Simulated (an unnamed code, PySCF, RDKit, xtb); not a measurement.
**Which structure has the formula Si2H4OF2?**

Given the formula Si2H4OF2 and nothing else, which arrangement of the atoms is the most stable in the gas at 200 K, and what are its properties?

The funnel: GFN2-xTB relaxations, single points with a density functional, relaxations at B3LYP-D3(BJ)/def2-SVP, harmonic vibrations, and a last energy at a higher level. All values are calculated.

7 further runs of the same task are left out: 7 set aside as unsound or not needed.

## (1) Candidates

A program enumerates the bonding patterns with one Lewis structure each (two rings at most, one unusual centre or charged pair), with their diastereomers. O–O, O–halogen and N–halogen bonds and N–N–N chains are not drawn. That gives 10 candidates.

| label | SMILES | spin |
| --- | --- | --- |
| c064 | F[SiH-][OH+][SiH2]F | singlet |
| c099 | O[Si](F)(F)[SiH3] | singlet |
| c167 | O[SiH2][SiH](F)F | singlet |
| c206 | [OH2+][Si-](F)[SiH2]F | singlet |
| c392 | F[SiH2]O[SiH2]F | singlet |
| c716 | O[Si@H](F)[SiH2]F | singlet |
| c753 | F[Si-](F)[OH+][SiH3] | singlet |
| c855 | F[SiH](F)O[SiH3] | singlet |
| c904 | [OH2+][SiH-][SiH](F)F | singlet |
| c991 | F[SiH](F)[OH+][SiH2-] | singlet |

Candidates are built by distance geometry, with a force field where one applies, in up to four conformers (letters a to d). 10 starts with atoms placed at random are added, to find patterns that the rules miss.

## (2) Cheap relaxation of all starts

All 31 starts are relaxed the same way. One of them, c392b (enumerated, embedded by distance geometry and MMFF94), in full:

start.xyz

```xyz
9
c392b
F      0.897456     1.803076     2.075089
F      0.073688     2.595530    -2.771095
O     -0.323855     2.414864    -0.167873
Si     0.956934     1.560499     0.512204
Si    -1.099999     2.472736    -1.624410
H      0.755191     0.138155     0.211946
H      2.222665     2.013725    -0.048779
H     -1.847949     1.245130    -1.845240
H     -1.973017     3.657934    -1.696432
```

On the command line:

```
$ xtb start.xyz --gfn 2 --opt
```

Output (excerpt; [...] marks lines left out):

```text
* xtb version 6.7.1
[...]
          :  # basis functions                  36          :
[...]
          :  # electrons                        32          :
[...]
          :  Hamiltonian                  GFN2-xTB          :
[...]
          :  net charge                          0          :
          :  unpaired electrons                  0          :
[...]
   *** convergence criteria satisfied after 13 iterations ***
[...]
   *** GEOMETRY OPTIMIZATION CONVERGED AFTER 18 ITERATIONS ***
[...]
   *** convergence criteria satisfied after 3 iterations ***
[...]
         ::                     SUMMARY                     ::
         :::::::::::::::::::::::::::::::::::::::::::::::::::::
         :: total energy             -19.284633867598 Eh    ::
         :: gradient norm              0.000472242589 Eh/a0 ::
         :: HOMO-LUMO gap              6.157489133216 eV    ::
         ::.................................................::
         :: SCC energy               -19.381446327348 Eh    ::
         :: -> isotropic ES            0.073152019019 Eh    ::
         :: -> anisotropic ES         -0.002188829396 Eh    ::
         :: -> anisotropic XC         -0.003071388082 Eh    ::
         :: -> dispersion             -0.005100136652 Eh    ::
         :: repulsion energy           0.096812459750 Eh    ::
         :: add. restraining           0.000000000000 Eh    ::
         :: total charge               0.000000000000 e     ::
         :::::::::::::::::::::::::::::::::::::::::::::::::::::
[...]
        16        2.0000           -0.4292964             -11.6818 (HOMO)
        17                         -0.2030129              -5.5243 (LUMO)
[...]
          | TOTAL ENERGY              -19.284633867598 Eh   |
          | GRADIENT NORM               0.000472242589 Eh/α |
          | HOMO-LUMO GAP               6.157489133216 eV   |
           -------------------------------------------------
[...]
```

## (3) The minima found

30 of the 31 relaxations converged; 4 ended on a minimum already found. 26 distinct structures remain, the lowest 22 here:

```
label             start                 SMILES after     spin  energy (kcal/mol)           note
c392b             drawn              F[SiH2]O[SiH2]F  singlet                0.0               
c392a             drawn              F[SiH2]O[SiH2]F  singlet                0.1               
c392c             drawn              F[SiH2]O[SiH2]F  singlet                0.1               
c855a             drawn             F[SiH](F)O[SiH3]  singlet                4.5               
 c140            random             F[SiH3].O=[SiH]F  singlet               40.9     fell apart
c716b             drawn            O[Si@H](F)[SiH2]F  singlet               46.5               
c167a             drawn             O[SiH2][SiH](F)F  singlet               48.7               
c167b             drawn             O[SiH2][SiH](F)F  singlet               50.1               
c099a             drawn            O[Si](F)(F)[SiH3]  singlet               52.8               
c753a             drawn     [F][Si]([F])[OH][SiH3] ‡  singlet               73.3               
c064c             drawn    [F][SiH]1[OH][SiH2]1[F] ‡  singlet               75.7               
 c180            random      [F][Si][F].[OH][SiH3] ‡  singlet               76.1     fell apart
 c927            random    [OH][SiH2]([F])[SiH][F] ‡  singlet               77.2               
c064a             drawn    [OH][SiH2]([F])[SiH][F] ‡  singlet               77.2  bonds changed
c064d  drawn and random     [F][SiH].[OH][SiH2][F] ‡  singlet               78.0     fell apart
c991a             drawn  [F][SiH]1([F])[OH][SiH2]1 ‡  singlet               81.5               
c991b             drawn  [F][SiH]1([F])[OH][SiH2]1 ‡  singlet               85.1               
 c267            random     [FH].[F][SiH2][O][SiH] ‡  singlet               87.1     fell apart
c991c             drawn   [OH][SiH]([F])[F].[SiH2] ‡  singlet               91.7     fell apart
c206a             drawn     [F][Si][SiH2][F].[OH2] ‡  singlet              110.0     fell apart
c904b             drawn   [F][SiH]([F])[SiH].[OH2] ‡  singlet              112.3     fell apart
c904a             drawn   [F][SiH]([F])[SiH].[OH2] ‡  singlet              112.3     fell apart
```

‡ marks the bonded skeleton alone, with all bonds drawn single: no Lewis structure was assigned that passes a check against the bond lengths.

## (4) Screening with a density functional

A choice of the minima (the low ones first, few conformers of a pattern, up to a cap) and the lowest that fell apart get a single point at r2SCAN-D4/def2-SVP on the tight-binding geometry, and one at HF/STO-3G for comparison. The lowest singlets are also tried as triplets at the same geometry (label ending in t). Within 40 kcal/mol but not screened, among others: c392c. The first, c392b:

input.yaml

```yaml
crystal:
  periodic: [false, false, false]
  atoms:
    - {symbol: F, position_ang: [0.467959, 1.946993, 1.901349]}
    - {symbol: F, position_ang: [-0.311074, 2.556808, -3.037577]}
    - {symbol: O, position_ang: [-0.109407, 1.844662, -0.588283]}
    - {symbol: Si, position_ang: [1.044777, 1.490595, 0.475419]}
    - {symbol: Si, position_ang: [-1.138719, 2.448238, -1.667402]}
    - {symbol: H, position_ang: [1.168500, 0.047967, 0.513948]}
    - {symbol: H, position_ang: [2.215561, 2.306479, 0.227710]}
    - {symbol: H, position_ang: [-2.174527, 1.458053, -1.878609]}
    - {symbol: H, position_ang: [-1.501955, 3.801854, -1.301145]}
basis:
  gaussian: {orbitals: def2-SVP}
scf: {lower_state_search: "off"}
hamiltonian: {xc: {name: r2SCAN}, dispersion: d4}
output: {orbitals: {seedname: orbitals}}
```

On the command line:

```
$ dft run input.yaml --threads 1 --pin off --max-ram 2610MiB --events-out events.jsonl --progress --plain --runs-dir runs
```

Output (excerpt; [...] marks lines left out):

```text
Warning: RAYON_NUM_THREADS=1 ignored (pool sized by the plan → 1); use --threads N
Functional definition: r2SCAN
  name "r2SCAN"
[...]
1063 factors; their error is unknown
[...]
mean field -23290.73536865 eV, -855.9187377704 hartree, gradient 2.5e-6 eV, S^2 0.000000; 0 other end points of the search recorded, 0 dependent functions left out
reference -23290.73537877 eV, -855.9187381424 hartree; 29, 29 occupied and 69, 69 virtual orbitals, 1063 factors
Total energy: -23290.77933261 eV, -855.9203534163 hartree
Checks for a lower state left out: stability, starts, cluster_reference, orbital_swaps, neighbouring_geometries, increment
```

Wall time 1.3 s (1 thread of Intel Xeon 6975P-C (Granite Rapids), shared host).

Relative energies in kcal/mol, each column from its lowest structure that stays in one piece:

```
 label             SMILES     spin  GFN2-xTB  HF/STO-3G  r2SCAN-D4/def2-SVP
 c855a   F[SiH](F)O[SiH3]  singlet       4.5        0.0                 0.0
 c392a    F[SiH2]O[SiH2]F  singlet       0.1        4.9                 3.1
 c392b    F[SiH2]O[SiH2]F  singlet       0.0        5.6                 3.3
 c716b  O[Si@H](F)[SiH2]F  singlet      46.5       27.0                38.5
  c140   F[SiH3].O=[SiH]F  singlet      40.9       99.9                71.5
c855at   F[SiH](F)O[SiH3]  triplet         –          –               169.9
c392at    F[SiH2]O[SiH2]F  triplet         –          –               181.9
```

## (5) Relaxing the best candidates

3 candidates are relaxed at B3LYP-D3(BJ)/def2-SVP (chosen among the lowest in one piece). The first, c855a:

input.yaml

```yaml
crystal:
  periodic: [false, false, false]
  atoms:
    - symbol: F
      position_ang: [-0.515666, 3.417497, -0.931090]
    - symbol: F
      position_ang: [0.447438, 3.596421, 1.353597]
    - symbol: O
      position_ang: [-0.736057, 1.382544, 0.673258]
    - symbol: Si
      position_ang: [0.223976, 2.547468, 0.177720]
    - symbol: Si
      position_ang: [-2.077060, 0.680291, 1.293976]
    - symbol: H
      position_ang: [1.462737, 2.010955, -0.302160]
    - symbol: H
      position_ang: [-1.731280, -0.736759, 1.262568]
    - symbol: H
      position_ang: [-2.253569, 1.203924, 2.645460]
    - symbol: H
      position_ang: [-3.191313, 1.024739, 0.415526]
basis:
  gaussian: {orbitals: def2-SVP}
hamiltonian: {xc: {name: B3LYP}, dispersion: d3bj}
scf: {lower_state_search: off}
relax: {f_tol: 0.003}
```

On the command line:

```
$ dft run input.yaml --threads 1 --pin off --max-ram 2610MiB --events-out events.jsonl --progress --plain --runs-dir runs
```

Output (excerpt; [...] marks lines left out):

```text
Warning: RAYON_NUM_THREADS=1 ignored (pool sized by the plan → 1); use --threads N
[...]
Functional definition: B3LYP
  name "B3LYP"
[...]
965 factors; integrals over basis functions are off by at most 5.9e-4 eV
[...]
mean field -23296.68322681 eV, -856.1373175261 hartree, gradient 3.5e-6 eV, S^2 0.000000; 0 other end points of the search recorded, 0 dependent functions left out
[...]
Atom 5 at     1.547771     2.145146    -0.348853 Å, force     0.000515    -0.000594    -0.000170 eV/Å
Atom 6 at    -1.895429    -0.807115     1.337355 Å, force    -0.000075    -0.000246     0.000057 eV/Å
Atom 7 at    -2.266993     1.208556     2.656031 Å, force     0.000195    -0.000181    -0.000089 eV/Å
Atom 8 at    -3.208751     1.028158     0.417161 Å, force     0.000209    -0.000193    -0.000062 eV/Å
Dipole moment:    -0.041899    -0.322267     0.042930 e Å
Checks for a lower state left out: stability, starts, cluster_reference, orbital_swaps, neighbouring_geometries, increment
```

Wall time 14 s (1 thread of Intel Xeon 6975P-C (Granite Rapids), shared host).

Energy change by step (eV): 0.0000, -0.1397, -0.1592, -0.1628, -0.1635, -0.1636, -0.1636, -0.1637.

After the run. Bond lengths: F1–Si4 1.612 Å, F2–Si4 1.612 Å, O3–Si4 1.624 Å, O3–Si5 1.672 Å, Si4–H6 1.466 Å, Si5–H7 1.486 Å, Si5–H8 1.488 Å, Si5–H9 1.488 Å. Some angles: F1–Si4–F2 106.2°, F1–Si4–O3 109.8°, F2–Si4–O3 109.8°, Si4–O3–Si5 151.0°, F1–Si4–H6 109.8°, F2–Si4–H6 109.8°, O3–Si4–H6 111.2°, O3–Si5–H7 107.7°, O3–Si5–H8 109.6°, O3–Si5–H9 109.6°.

## (6) Ranking at B3LYP-D3(BJ)/def2-SVP

```
label     spin  r2SCAN-D4/def2-SVP (kcal/mol)  B3LYP-D3(BJ)/def2-SVP, relaxed (kcal/mol)  time                   note
c855a  singlet                            0.0                                        0.0  14 s                       
c392b  singlet                            3.3                                        2.1  69 s  same minimum as c392a
c392a  singlet                            3.1                                        2.1  47 s
```

c855a: Bond lengths: F1–Si4 1.612 Å, F2–Si4 1.612 Å, O3–Si4 1.624 Å, O3–Si5 1.672 Å, Si4–H6 1.466 Å, Si5–H7 1.486 Å, Si5–H8 1.488 Å, Si5–H9 1.488 Å. Some angles: F1–Si4–F2 106.2°, F1–Si4–O3 109.8°, F2–Si4–O3 109.8°, Si4–O3–Si5 151.0°, F1–Si4–H6 109.8°, F2–Si4–H6 109.8°, O3–Si4–H6 111.2°, O3–Si5–H7 107.7°, O3–Si5–H8 109.6°, O3–Si5–H9 109.6°.

c392b: Bond lengths: F1–Si4 1.623 Å, O3–Si4 1.649 Å, F2–Si5 1.623 Å, O3–Si5 1.649 Å, Si4–H6 1.479 Å, Si4–H7 1.481 Å, Si5–H8 1.479 Å, Si5–H9 1.481 Å. Some angles: F1–Si4–O3 108.5°, Si4–O3–Si5 147.2°, F2–Si5–O3 108.5°, F1–Si4–H6 108.4°, F1–Si4–H7 107.8°, O3–Si4–H6 108.3°, O3–Si4–H7 110.3°, F2–Si5–H8 108.4°, F2–Si5–H9 107.8°, O3–Si5–H8 108.3°.

c392a: Bond lengths: F1–Si4 1.623 Å, O3–Si4 1.649 Å, F2–Si5 1.623 Å, O3–Si5 1.649 Å, Si4–H6 1.479 Å, Si4–H7 1.481 Å, Si5–H8 1.481 Å, Si5–H9 1.479 Å. Some angles: F1–Si4–O3 108.5°, Si4–O3–Si5 147.3°, F2–Si5–O3 108.5°, F1–Si4–H6 108.4°, F1–Si4–H7 107.8°, O3–Si4–H6 108.3°, O3–Si4–H7 110.3°, F2–Si5–H8 107.8°, F2–Si5–H9 108.4°, O3–Si5–H8 110.3°.

## (7) Harmonic analysis of the finalists

The lowest few in one piece go on as finalists. Harmonic vibrations at B3LYP-D3(BJ)/def2-SVP test each finalist and give the zero-point energy and the thermal terms. The first, c855a:

input.yaml

```yaml
crystal:
  periodic: [false, false, false]
  atoms:
    - {symbol: F, position_ang: [-0.543702, 3.406195, -0.968422]}
    - {symbol: F, position_ang: [0.455057, 3.591559, 1.401083]}
    - {symbol: O, position_ang: [-0.649297, 1.308389, 0.642694]}
    - {symbol: Si, position_ang: [0.244986, 2.577070, 0.166497]}
    - {symbol: Si, position_ang: [-2.054435, 0.669122, 1.285308]}
    - {symbol: H, position_ang: [1.547771, 2.145146, -0.348853]}
    - {symbol: H, position_ang: [-1.895429, -0.807115, 1.337355]}
    - {symbol: H, position_ang: [-2.266993, 1.208556, 2.656031]}
    - {symbol: H, position_ang: [-3.208751, 1.028158, 0.417161]}
basis:
  gaussian:
    orbitals: def2-SVP
hamiltonian:
  xc: {name: B3LYP}
  dispersion: d3bj
scf:
  lower_state_search: off
phonons: {}
```

On the command line:

```
$ dft run input.yaml --threads 1 --pin off --max-ram 2610MiB --events-out events.jsonl --progress --plain --runs-dir runs
```

Output (excerpt; [...] marks lines left out):

```text
Warning: RAYON_NUM_THREADS=1 ignored (pool sized by the plan → 1); use --threads N
Functional definition: B3LYP
  name "B3LYP"
[...]
971 factors; integrals over basis functions are off by at most 4.0e-4 eV
[...]
mean field -23296.85109948 eV, -856.1434867332 hartree, gradient 9.3e-6 eV, S^2 0.000000; 0 other end points of the search recorded, 0 dependent functions left out
[...]
reference -23296.85135609 eV, -856.1434961632 hartree; 29, 29 occupied and 69, 69 virtual orbitals, 971 factors
[...]
WARN: phonons: modes at or below zero, which the zero-point energy, F, S and C_V leave out: 1, the lowest at -26.56 cm⁻¹. A minimum has none, and a first-order saddle one
[...]
Atom 6 at    -1.895429    -0.807115     1.337355 Å, force    -0.000074    -0.000246     0.000056 eV/Å
Atom 7 at    -2.266993     1.208556     2.656031 Å, force     0.000199    -0.000176    -0.000096 eV/Å
Atom 8 at    -3.208751     1.028158     0.417161 Å, force     0.000204    -0.000183    -0.000072 eV/Å
Dipole moment:    -0.041901    -0.322269     0.042929 e Å
Vibrations: -26.56 32.72 66.46 293.78 302.20 412.98 587.95 729.46 738.14 838.52 838.90 908.79 956.82 958.97 979.28 998.17 1148.44 2244.20 2245.81 2259.05 2364.51 cm⁻¹, zero-point energy 1.233960 eV
Checks for a lower state left out: stability, starts, cluster_reference, orbital_swaps, neighbouring_geometries, increment
```

It took 76 s on 1 thread of Intel Xeon 6975P-C (Granite Rapids), shared host.

## (8) c855a is a saddle point: moving off it

The lowest mode of c855a is imaginary, 27i cm⁻¹. The structure is pushed 0.25 Å along it and relaxed again.

input.yaml

```yaml
crystal:
  periodic: [false, false, false]
  atoms:
    - {symbol: F, position_ang: [-0.553112, 3.418445, -0.951331]}
    - {symbol: F, position_ang: [0.474596, 3.583263, 1.401962]}
    - {symbol: O, position_ang: [-0.641006, 1.299725, 0.646257]}
    - {symbol: Si, position_ang: [0.246995, 2.586293, 0.158165]}
    - {symbol: Si, position_ang: [-2.058473, 0.671577, 1.285673]}
    - {symbol: H, position_ang: [1.547530, 2.138115, -0.375323]}
    - {symbol: H, position_ang: [-1.807311, -0.787510, 1.542683]}
    - {symbol: H, position_ang: [-2.406199, 1.399841, 2.568405]}
    - {symbol: H, position_ang: [-3.164963, 0.826692, 0.274589]}
basis:
  gaussian:
    orbitals: def2-SVP
scf:
  lower_state_search: off
relax:
  f_tol: 0.003
hamiltonian:
  xc: {name: B3LYP}
  dispersion: d3bj
```

On the command line:

```
$ dft run input.yaml --threads 1 --pin off --max-ram 2610MiB --events-out events.jsonl --progress --plain --runs-dir runs
```

Output (excerpt; [...] marks lines left out):

```text
Warning: RAYON_NUM_THREADS=1 ignored (pool sized by the plan → 1); use --threads N
[...]
Functional definition: B3LYP
  name "B3LYP"
[...]
973 factors; integrals over basis functions are off by at most 4.0e-4 eV
[...]
mean field -23296.83123252 eV, -856.1427566359 hartree, gradient 4.6e-6 eV, S^2 0.000000; 0 other end points of the search recorded, 0 dependent functions left out
[...]
Atom 5 at     1.378855     2.193881    -0.673530 Å, force     0.000254    -0.000495    -0.000315 eV/Å
Atom 6 at    -1.737911    -0.595956     1.934500 Å, force     0.000285    -0.000897    -0.000030 eV/Å
Atom 7 at    -2.641210     1.653402     2.194297 Å, force    -0.000022     0.000725     0.000423 eV/Å
Atom 8 at    -3.034242     0.412690     0.135856 Å, force    -0.000158    -0.000689    -0.000510 eV/Å
Dipole moment:    -0.075391    -0.307416    -0.034906 e Å
Checks for a lower state left out: stability, starts, cluster_reference, orbital_swaps, neighbouring_geometries, increment
```

Run time: 46 s. Hardware: 1 thread of Intel Xeon 6975P-C (Granite Rapids), shared host.

The energy changes by -0.06 kcal/mol.

## (9) Zero-point energy and free-energy terms

At 200 K and 1 atm, ideal gas, rigid rotor and harmonic oscillator:

```csv
label,SMILES,spin,point group,lowest mode (cm⁻¹),zero-point (kcal/mol),G − E (kcal/mol)
c855a,F[SiH](F)O[SiH3],singlet,C1,23,28.5,15.0
c392a,F[SiH2]O[SiH2]F,singlet,C2,28,28.9,15.9
```

Chiral structures get −RT ln 2 for their mirror image.

## (10) The final energy

Each finalist gets a single point at CCSD(T)/def2-SVP + MP2/def2-TZVPP - MP2/def2-SVP.

c855a, CCSD(T)/def2-SVP:

input.yaml

```yaml
crystal:
  periodic: [false, false, false]
  atoms:
    - symbol: F
      position_ang: [-0.667041, 3.666198, -0.560814]
    - symbol: F
      position_ang: [0.802060, 3.282569, 1.522968]
    - symbol: O
      position_ang: [-0.649812, 1.279417, 0.578804]
    - symbol: Si
      position_ang: [0.252407, 2.571570, 0.185284]
    - symbol: Si
      position_ang: [-2.065049, 0.672671, 1.233716]
    - symbol: H
      position_ang: [1.378855, 2.193881, -0.673530]
    - symbol: H
      position_ang: [-1.737911, -0.595956, 1.934500]
    - symbol: H
      position_ang: [-2.641210, 1.653402, 2.194297]
    - symbol: H
      position_ang: [-3.034242, 0.412690, 0.135856]
basis:
  gaussian:
    orbitals: def2-SVP
correlation:
  method: ccsd_t
  frozen_orbitals: {O: 1, H: 0, F: 1, Si: 5}
```

On the command line:

```
$ dft run input.yaml --threads 1 --pin off --max-ram 2610MiB --events-out events.jsonl --progress --plain --runs-dir runs
```

Output (excerpt; [...] marks lines left out):

```text
Warning: RAYON_NUM_THREADS=1 ignored (pool sized by the plan → 1); use --threads N
Functional definition: HF
  name "HF"
[...]
918 factors; integrals over basis functions are off by at most 1.1e-3 eV
[...]
mean field -23231.78542379 eV, -853.7523672546 hartree, gradient 8.5e-7 eV, S^2 0.000000; 0 other end points of the search recorded, 0 dependent functions left out
13 core orbitals not correlated: weight in the atoms' cores, before any rotation towards them, 1.000 or more for the frozen orbitals, at most 0.000 for the correlated occupied ones
reference -23231.78542379 eV, -853.7523672546 hartree; 16, 16 occupied and 69, 69 virtual orbitals, 918 factors
second order -20.21599514 eV of doubles, -0.00000000 eV of singles
cycle   1  -20.55464968 eV  change   -3.4e-1 eV  update   1.0e-1
[...]
cycle   9  -21.16744798 eV  change   -7.8e-7 eV  update   7.0e-6
perturbative correction -0.36520504 eV, -0.0134210378 hartree
Total energy: -23253.31807682 eV, -854.5436776579 hartree
```

It took 6.6 s on 1 thread of Intel Xeon 6975P-C (Granite Rapids), shared host.

## (11) c855a at MP2/def2-TZVPP

input.yaml

```yaml
crystal:
  periodic: [false, false, false]
  atoms:
    - {symbol: F, position_ang: [-0.667041, 3.666198, -0.560814]}
    - {symbol: F, position_ang: [0.802060, 3.282569, 1.522968]}
    - {symbol: O, position_ang: [-0.649812, 1.279417, 0.578804]}
    - {symbol: Si, position_ang: [0.252407, 2.571570, 0.185284]}
    - {symbol: Si, position_ang: [-2.065049, 0.672671, 1.233716]}
    - {symbol: H, position_ang: [1.378855, 2.193881, -0.673530]}
    - {symbol: H, position_ang: [-1.737911, -0.595956, 1.934500]}
    - {symbol: H, position_ang: [-2.641210, 1.653402, 2.194297]}
    - {symbol: H, position_ang: [-3.034242, 0.412690, 0.135856]}
basis:
  gaussian:
    orbitals: def2-TZVPP
correlation:
  method: mp2
  frozen_orbitals: {O: 1, H: 0, F: 1, Si: 5}
```

On the command line:

```
$ dft run input.yaml --threads 1 --pin off --max-ram 2610MiB --events-out events.jsonl --progress --plain --runs-dir runs
```

Output (excerpt; [...] marks lines left out):

```text
Warning: RAYON_NUM_THREADS=1 ignored (pool sized by the plan → 1); use --threads N
Functional definition: HF
  name "HF"
[...]
1402 factors; integrals over basis functions are off by at most 1.0e-3 eV
[...]
mean field -23247.58318028 eV, -854.3329240974 hartree, gradient 3.7e-6 eV, S^2 0.000000; 0 other end points of the search recorded, 0 dependent functions left out
13 core orbitals not correlated: weight in the atoms' cores, before any rotation towards them, 1.000 or more for the frozen orbitals, at most 0.000 for the correlated occupied ones
reference -23247.58318028 eV, -854.3329240974 hartree; 16, 16 occupied and 204, 204 virtual orbitals, 1402 factors
second order -26.48568227 eV of doubles, -0.00000000 eV of singles
Total energy: -23274.06886255 eV, -855.3062549681 hartree
```

Wall time 5.1 s (1 thread of Intel Xeon 6975P-C (Granite Rapids), shared host).

[end of part 1 of 2]
